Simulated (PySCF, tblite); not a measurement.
# C₆H₉AsOSi: geometry, infrared bands and NMR shifts

What infrared bands and NMR shifts should C₆H₉AsOSi (`C#C[Si@@H]([AsH2])[C@H](C=C)C=O`) show?

Programs: tblite 0.8.0 and PySCF 2.14.0, with density-fitted response routines of our own. Each step states its level of theory. These are calculated values for one molecule in the gas phase, unless marked as measured. Atoms are numbered from 0 throughout.

## 1. The starting structure

18 atoms, charge 0, multiplicity 1; geometry from: force field or distance geometry start.

Bonds of the start (Å): C0–C1 1.22, C1–Si2 1.81, Si2–As3 2.33, Si2–C4 1.85, C4–C5 1.49, C5–C6 1.33, C4–C7 1.49, C7–O8 1.22, C0–H9 1.06, Si2–H10 1.48, As3–H11 1.57, As3–H12 1.57, C4–H13 1.13, C5–H14 1.09, C6–H15 1.08, C6–H16 1.07, C7–H17 1.09.

## 2. Optimising the geometry with GFN2-xTB

The job: settings as JSON, then the geometry in Å.

```
{"job": {"kind": "relax", "xc": "GFN2-xTB", "basis": "xTB"}, "charge": 0, "multiplicity": 1}
C      2.883700    -1.982000    -1.173500
C      2.147300    -1.162500    -0.657900
Si     1.066400     0.057500     0.131000
As     1.160100     2.029000    -1.098400
C     -0.639000    -0.643400     0.313900
C     -1.452800    -0.653600    -0.931500
C     -2.144500     0.390000    -1.380600
C     -1.338300    -0.001300     1.464300
O     -2.467300     0.447500     1.374300
H      3.513500    -2.686600    -1.646000
H      1.528300     0.402600     1.496000
H      0.685700     3.194300    -0.156600
H      2.692600     2.309400    -1.326300
H     -0.489100    -1.718700     0.615500
H     -1.474700    -1.574400    -1.508600
H     -2.701400     0.236500    -2.293300
H     -2.200400     1.344000    -0.899300
H     -0.778800     0.018200     2.400600
```

Launch:

```
$ OMP_NUM_THREADS=1 python probes_run.py task.json out
```

This one command runs all jobs of the session in turn.

The program printed:

```text
step      E/eV     max force
  0    -692.07627    2.456
  1    -692.19855    5.020
  2    -692.38241    2.371
  3    -692.49438    2.378
  4    -692.62612    1.144
  5    -692.73270    0.492
  6    -692.75234    0.489
  7    -692.78555    0.427
  8    -692.80531    0.374
  9    -692.82022    0.337
 10    -692.82876    0.223
 11    -692.83350    0.178
 12    -692.83832    0.178
 13    -692.84352    0.246
 14    -692.84992    0.262
 15    -692.85676    0.200
 16    -692.86245    0.161
 17    -692.86629    0.123
 18    -692.86913    0.149
 19    -692.87228    0.152
 20    -692.87681    0.196
 21    -692.88308    0.200
 22    -692.89067    0.259
 23    -692.89916    0.260
 24    -692.90806    0.282
 25    -692.91619    0.275
 26    -692.92308    0.206
 27    -692.92817    0.240
 28    -692.92714    0.814
 29    -692.93430    0.199
 30    -692.93732    0.146
 31    -692.94541    0.245
 32    -692.95113    0.218
 33    -692.95710    0.240
 34    -692.96004    0.302
 35    -692.96192    0.250
 36    -692.96391    0.094
 37    -692.96694    0.095
 38    -692.97007    0.123
 39    -692.97243    0.112
 40    -692.97448    0.220
 41    -692.97721    0.258
 42    -692.98261    0.246
 43    -692.98753    0.182
 44    -692.99207    0.146
 45    -692.99534    0.117
 46    -692.99780    0.141
 47    -692.99719    0.542
 48    -693.00237    0.174
 49    -693.00513    0.183
 50    -693.00993    0.285
 51    -693.01290    0.225
 52    -693.01647    0.130
 53    -693.01929    0.120
 54    -693.02190    0.174
 55    -693.02372    0.125
 56    -693.02566    0.263
 57    -693.02762    0.139
 58    -693.03133    0.154
 59    -693.03323    0.158
 60    -693.03662    0.116
 61    -693.03868    0.140
 62    -693.04063    0.173
 63    -693.04246    0.211
 64    -693.04467    0.206
 65    -693.04675    0.138
 66    -693.04849    0.119
 67    -693.05003    0.126
 68    -693.05192    0.103
 69    -693.05431    0.118
 70    -693.05700    0.142
 71    -693.05968    0.197
 72    -693.06225    0.186
 73    -693.06486    0.211
 74    -693.06752    0.128
 75    -693.07015    0.153
 76    -693.07257    0.120
 77    -693.07520    0.157
 78    -693.07746    0.175
 79    -693.08044    0.152
 80    -693.08386    0.174
 81    -693.08813    0.169
 82    -693.09284    0.176
 83    -693.09787    0.147
 84    -693.10228    0.132
 85    -693.10534    0.131
 86    -693.10813    0.097
 87    -693.11030    0.093
 88    -693.11257    0.102
 89    -693.11518    0.115
 90    -693.11814    0.162
 91    -693.12076    0.197
 92    -693.12310    0.213
 93    -693.12530    0.181
 94    -693.12723    0.108
 95    -693.12858    0.076
 96    -693.12950    0.091
 97    -693.13042    0.144
 98    -693.13136    0.143
 99    -693.13215    0.093
100    -693.13251    0.064
101    -693.13298    0.050
102    -693.13356    0.066
103    -693.13442    0.092
104    -693.13524    0.148
105    -693.13569    0.248
106    -693.13649    0.071
107    -693.13712    0.103
108    -693.13778    0.123
109    -693.13835    0.081
110    -693.13885    0.055
111    -693.13932    0.084
112    -693.13995    0.107
113    -693.14090    0.101
114    -693.14195    0.071
115    -693.14269    0.061
116    -693.14315    0.057
117    -693.14358    0.042
118    -693.14410    0.048
119    -693.14455    0.054
120    -693.14483    0.062
121    -693.14500    0.061
122    -693.14523    0.048
123    -693.14563    0.056
124    -693.14633    0.078
125    -693.14722    0.106
126    -693.14793    0.077
127    -693.14837    0.045
128    -693.14871    0.040
129    -693.14907    0.039
130    -693.14944    0.053
131    -693.14978    0.047
132    -693.15005    0.050
133    -693.15028    0.045
134    -693.15048    0.043
135    -693.15069    0.037
136    -693.15096    0.053
137    -693.15130    0.055
138    -693.15170    0.049
139    -693.15209    0.038
140    -693.15237    0.031
141    -693.15255    0.033
142    -693.15268    0.026
143    -693.15283    0.028
144    -693.15302    0.035
145    -693.15324    0.041
146    -693.15344    0.031
147    -693.15361    0.034
148    -693.15378    0.038
149    -693.15399    0.044
150    -693.15422    0.039
151    -693.15441    0.029
152    -693.15453    0.025
153    -693.15462    0.028
154    -693.15472    0.024
155    -693.15483    0.033
156    -693.15494    0.039
157    -693.15505    0.038
158    -693.15515    0.042
159    -693.15525    0.031
160    -693.15533    0.015
161    -693.15539    0.018
162    -693.15543    0.024
163    -693.15547    0.021
164    -693.15549    0.012
165    -693.15551    0.012
166    -693.15553    0.016
167    -693.15557    0.020
168    -693.15561    0.021
169    -693.15567    0.023
170    -693.15576    0.025
171    -693.15585    0.021
172    -693.15591    0.018
173    -693.15594    0.016
174    -693.15596    0.013
175    -693.15598    0.012
176    -693.15600    0.011
177    -693.15601    0.006
```

Along the way: (not every step is listed)

| step | energy from step 0 (eV) | largest force (eV/Å) |
| --- | --- | --- |
| 0 | 0.0000 | 2.4556 |
| 1 | -0.1223 | 5.0196 |
| 2 | -0.3061 | 2.3707 |
| 3 | -0.4181 | 2.3776 |
| 4 | -0.5498 | 1.1445 |
| 5 | -0.6564 | 0.4918 |
| 6 | -0.6761 | 0.4890 |
| 7 | -0.7093 | 0.4274 |
| 8 | -0.7290 | 0.3740 |
| 24 | -0.8318 | 0.2818 |
| 40 | -0.8982 | 0.2201 |
| 56 | -0.9494 | 0.2627 |
| 72 | -0.9860 | 0.1865 |
| 88 | -1.0363 | 0.1024 |
| 104 | -1.0590 | 0.1476 |
| 120 | -1.0686 | 0.0619 |
| 136 | -1.0747 | 0.0526 |
| 152 | -1.0783 | 0.0245 |
| 168 | -1.0793 | 0.0209 |
| 172 | -1.0796 | 0.0184 |
| 173 | -1.0797 | 0.0162 |
| 174 | -1.0797 | 0.0127 |
| 175 | -1.0797 | 0.0116 |
| 176 | -1.0797 | 0.0106 |
| 177 | -1.0797 | 0.0062 |

Close pairs (by a distance rule), those that changed most:

| bond | before (Å) | after (Å) | change (Å) |
| --- | --- | --- | --- |
| Si2–C4 | 1.853 | 1.971 | +0.119 |
| As3–H11 | 1.572 | 1.494 | -0.077 |
| As3–H12 | 1.575 | 1.513 | -0.061 |
| C1–Si2 | 1.811 | 1.855 | +0.044 |
| C4–H13 | 1.127 | 1.088 | -0.039 |
| C4–C7 | 1.492 | 1.460 | -0.032 |
| C7–H17 | 1.091 | 1.109 | +0.018 |
| C0–C1 | 1.216 | 1.203 | -0.014 |

The end geometry stands in the next job.

## 3. Vibrational analysis with GFN2-xTB

The job: settings as JSON, then the geometry in Å.

```
{"job": {"kind": "ir", "xc": "GFN2-xTB", "basis": "xTB"}, "charge": 0, "multiplicity": 1}
C      2.485851    -1.820240    -1.635469
C      1.934965    -1.076355    -0.867774
Si     1.107286     0.143261     0.258439
As     0.642740     2.217351    -0.662810
C     -0.678747    -0.642669     0.539485
C     -1.195445    -0.901620    -0.832693
C     -1.814075    -0.035561    -1.619141
C     -1.325310     0.408471     1.319219
O     -1.556582     1.535196     0.932213
H      2.962764    -2.484314    -2.298461
H      1.813747     0.002809     1.553692
H      0.873063     2.915115     0.638264
H      2.101646     2.435595    -0.999705
H     -0.607272    -1.570288     1.103074
H     -0.999851    -1.908307    -1.181165
H     -2.165103    -0.322801    -2.595706
H     -2.043391     0.969438    -1.300251
H     -1.545044     0.141238     2.372375
```

The program printed:

```text
mode    cm-1     km/mol
  1      42.9      1.12
  2      70.6      0.61
  3      94.2      0.03
  4     119.5      2.83
  5     131.1      1.32
  6     165.3      9.65
  7     187.0      6.08
  8     211.1     14.36
  9     224.8     20.95
 10     242.3      6.81
 11     245.0     11.64
 12     292.0     16.01
 13     365.4      9.90
 14     424.6      3.81
 15     525.8     71.66
 16     591.9    130.41
 17     625.5     61.97
 18     638.6     32.20
 19     666.9     42.85
 20     669.0     26.59
 21     677.9     97.73
 22     683.9     29.45
 23     717.9    118.87
 24     743.2     43.75
 25     868.6     30.20
 26     879.6     15.77
 27     949.6     19.70
 28    1002.6     18.85
 29    1015.2     21.54
 30    1023.6    144.38
 31    1069.2     88.48
 32    1135.5     40.56
 33    1301.3      4.66
 34    1335.3     45.40
 35    1380.9     21.06
 36    1400.6      0.11
 37    1678.3    110.12
 38    1697.5    206.51
 39    1859.8    700.45
 40    1967.4    466.15
 41    2088.6    385.44
 42    2198.4     27.43
 43    2743.4    159.77
 44    2998.6     30.43
 45    3043.0     30.99
 46    3082.9     11.60
 47    3121.7     34.43
 48    3350.7      0.01
```

Which atoms move in the most intense modes:

| cm⁻¹ | km/mol | atoms |
| --- | --- | --- |
| 592 | 130.4 | H10 75 % |
| 718 | 118.9 | Si2 33 %, H12 17 %, H10 17 % |
| 1024 | 144.4 | H11 49 %, H12 47 % |
| 1698 | 206.5 | C7 38 %, O8 22 %, C5 20 %, C6 15 % |
| 1860 | 700.5 | H12 98 % |
| 1967 | 466.1 | H11 98 % |
| 2089 | 385.4 | H10 96 % |
| 2743 | 159.8 | H17 94 % |

## 4. Shielding tensors: PBE0/pcSseg-1

Settings changed since step 3:

```diff
@@ -1,2 +1,2 @@
-{"job": {"kind": "ir", "xc": "GFN2-xTB", "basis": "xTB"}, "charge": 0, "multiplicity": 1}
+{"job": {"kind": "nmr", "xc": "PBE0", "basis": "pcSseg-1"}, "charge": 0, "multiplicity": 1}
 C      2.485851    -1.820240    -1.635469
```

Method: GIAO PBE0/pcSseg-1 NMR shielding, non-relativistic, gas phase.

The program printed:

```text
coarse grid: 72256 points
cycle   1  E = -2833.3459599378  dE =  3.972e-01  |g| = 1.069e+00  |ddm| = 4.118e+00
cycle   2  E = -2832.9056307320  dE =  4.403e-01  |g| = 1.750e+00  |ddm| = 2.440e+00
cycle   3  E = -2833.4786646913  dE = -5.730e-01  |g| = 4.206e-01  |ddm| = 2.020e+00
cycle   4  E = -2833.5099889048  dE = -3.132e-02  |g| = 9.518e-02  |ddm| = 3.726e-01
cycle   5  E = -2833.5111245352  dE = -1.136e-03  |g| = 5.542e-02  |ddm| = 1.249e-01
cycle   6  E = -2833.5118333743  dE = -7.088e-04  |g| = 1.678e-02  |ddm| = 4.971e-02
cycle   7  E = -2833.5119046861  dE = -7.131e-05  |g| = 4.119e-03  |ddm| = 1.661e-02
cycle   8  E = -2833.5119084691  dE = -3.783e-06  |g| = 1.427e-03  |ddm| = 4.273e-03
final grid: 151808 points
cycle   9  E = -2833.5119024773  dE =  8.184e-07  |g| = 2.555e-03  |ddm| = 4.391e-03
cycle  10  E = -2833.5118992163  dE =  3.261e-06  |g| = 4.711e-03  |ddm| = 5.083e-03
cycle  11  E = -2833.5119038661  dE = -4.650e-06  |g| = 3.965e-04  |ddm| = 3.300e-03
cycle  12  E = -2833.5119039026  dE = -3.651e-08  |g| = 6.079e-05  |ddm| = 3.538e-04
cycle  13  E = -2833.5119039035  dE = -9.054e-10  |g| = 1.579e-05  |ddm| = 7.555e-05
converged SCF energy = -2833.5119039035

GIAO shielding tensors (ppm)
atom      isotropic    diamagn.    paramagn.     s11        s22        s33       span
  0 C       79.802     261.570    -181.768     -2.499     -0.945    242.851    245.350
  1 C       98.712     260.243    -161.531      2.233      4.296    289.606    287.373
  2 Si     371.030     879.988    -508.958    281.622    385.114    446.355    164.733
  3 As    2014.304    2877.626    -863.322   1861.400   2014.070   2167.441    306.041
  4 C      132.993     259.349    -126.356     94.564    145.390    159.025     64.461
  5 C       51.392     254.469    -203.077    -65.463     62.047    157.591    223.054
  6 C       64.497     254.544    -190.047    -44.347     63.923    173.914    218.262
  7 C      -21.736     249.391    -271.127   -115.313    -48.361     98.465    213.778
  8 O     -338.453     403.172    -741.625   -966.470   -403.314    354.426   1320.897
  9 H       29.653      33.574      -3.921     24.434     24.558     39.966     15.532
 10 H       26.205      28.337      -2.132     22.928     23.548     32.141      9.213
 11 H       30.155      29.466       0.689     22.673     24.487     43.305     20.632
 12 H       30.143      28.463       1.679     21.973     24.623     43.832     21.860
 13 H       27.810      33.599      -5.790     24.365     27.018     32.046      7.681
 14 H       25.500      31.953      -6.453     23.288     25.933     27.279      3.991
 15 H       26.167      28.928      -2.761     22.967     25.729     29.805      6.838
 16 H       25.365      31.759      -6.394     21.672     25.678     28.744      7.071
 17 H       21.601      28.392      -6.791     18.508     20.162     26.134      7.625
```

Wall time 1.7 min (1 thread of Arm Neoverse N1, shared host); peak memory 0.96 GiB.

Shifts follow as δ = σ(reference) − σ, with reference shieldings (ppm) from runs at the same level and on the same kind of geometry: 1H TMS 31.72, 13C TMS 186.9, 29Si TMS 349.2, 17O H2O 336.1, 75As AsH3 1989. The references are single molecules in the gas phase, so shifts against H2O, NH3, PH3, H3PO4 or CFCl3 are not on the usual liquid scales and can be off by tens of ppm. Shifts against hydride references such as AlH4− lie on their own scale. Atoms listed in one row are averaged.

| atoms | environment | σ (ppm) | δ (ppm) |
| --- | --- | --- | --- |
| C7 | aldehyde carbonyl carbon | -21.7 | 208.7 |
| C5 | alkene CH | 51.4 | 135.5 |
| C6 | terminal =CH2 carbon | 64.5 | 122.4 |
| C0 | terminal alkyne carbon | 79.8 | 107.1 |
| C1 | alkyne carbon | 98.7 | 88.2 |
| C4 | sp3 CH bonded to Si, α to a carbonyl | 133.0 | 53.9 |
| H17 | hydrogen on an aldehyde carbonyl carbon | 21.60 | 10.12 |
| H16 | hydrogen on a terminal =CH2 carbon | 25.36 | 6.35 |
| H14 | hydrogen on an alkene CH | 25.50 | 6.22 |
| H15 | hydrogen on a terminal =CH2 carbon | 26.17 | 5.55 |
| H10 | hydrogen on a silicon bonded to 2 C, As | 26.21 | 5.51 |
| H13 | hydrogen on an sp3 CH bonded to Si, α to a carbonyl | 27.81 | 3.91 |
| H9 | hydrogen on a terminal alkyne carbon | 29.65 | 2.06 |
| H11, H12 | hydrogen on an arsenic bonded to Si | 30.15 | 1.57 |
| Si2 | silicon bonded to 2 C, As, H | 371.0 | -21.9 |
| As3 | arsenic bonded to Si, 2 H | 2014 | -26 |
| O8 | aldehyde oxygen | -338.5 | 674.5 |

The run also stored atomic charges by several schemes (e):

| atoms | Mulliken | IAO | Hirshfeld | ESP fit |
| --- | --- | --- | --- | --- |
| C0 | -0.21 | -0.18 | -0.08 | -0.38 |
| C1 | -0.17 | -0.32 | -0.16 | -0.06 |
| Si2 | 0.80 | 0.71 | 0.31 | 0.30 |
| As3 | -0.28 | 0.04 | 0.08 | -0.07 |
| C4 | -0.54 | -0.41 | -0.11 | -0.22 |
| C5 | -0.19 | -0.14 | -0.05 | -0.11 |
| C6 | -0.13 | -0.33 | -0.11 | -0.41 |
| C7 | 0.31 | 0.26 | 0.13 | 0.44 |
| O8 | -0.39 | -0.42 | -0.20 | -0.43 |

Mayer bond orders: C0–C1 2.55, C1–Si2 0.91, Si2–As3 0.98, Si2–C4 0.76, C4–C5 1.03, C5–C6 1.96, C4–C7 1.00, C7–O8 1.90.

## 5. What came out

| quantity | value |
| --- | --- |
| strongest single infrared mode (GFN2-xTB) | 1860 cm⁻¹, 700 km/mol |
| zero-point energy (GFN2-xTB) | 75.1 kcal/mol |
| 13C shifts against TMS (PBE0/pcSseg-1) | 208.7, 135.5, 122.4, 107.1, 88.2, 53.9 ppm |
| 1H shifts against TMS (PBE0/pcSseg-1, means over atoms taken as alike) | 10.12, 6.35, 6.22, 5.55, 5.51, 3.91, 2.06, 1.57 ppm |
| 29Si shifts against TMS (PBE0/pcSseg-1) | -21.9 ppm |
| 75As shifts against AsH3 (PBE0/pcSseg-1) | -26 ppm |
| 17O shifts against H2O (PBE0/pcSseg-1) | 674.5 ppm |

Relaxing lowered the energy by 1.080 eV in 177 steps; the close pair that moved most is Si2–C4, from 1.853 to 1.971 Å. All 48 modes are real, so the xTB geometry is a minimum. The strongest single mode, at 1860 cm⁻¹, moves mainly H12. GFN2-xTB is a fitted tight-binding method: band positions and strengths are rough. Its intensities can rank the bands wrongly. C7 (aldehyde carbonyl carbon) lies farthest downfield among carbon, at 208.7 ppm; the double bond to the heteroatom, with no lone-pair donor beside it, deshields it most. The most deshielded hydrogen is H17 (hydrogen on an aldehyde carbonyl carbon), at 10.12 ppm: deshielded by the polar, anisotropic C=O bond. At PBE0/pcSseg-1: The widest tensor belongs to O8: span 1321 ppm, with a paramagnetic part of -742 ppm. Spin-orbit coupling is left out, which matters for shieldings and couplings at and beside the heavy atoms.
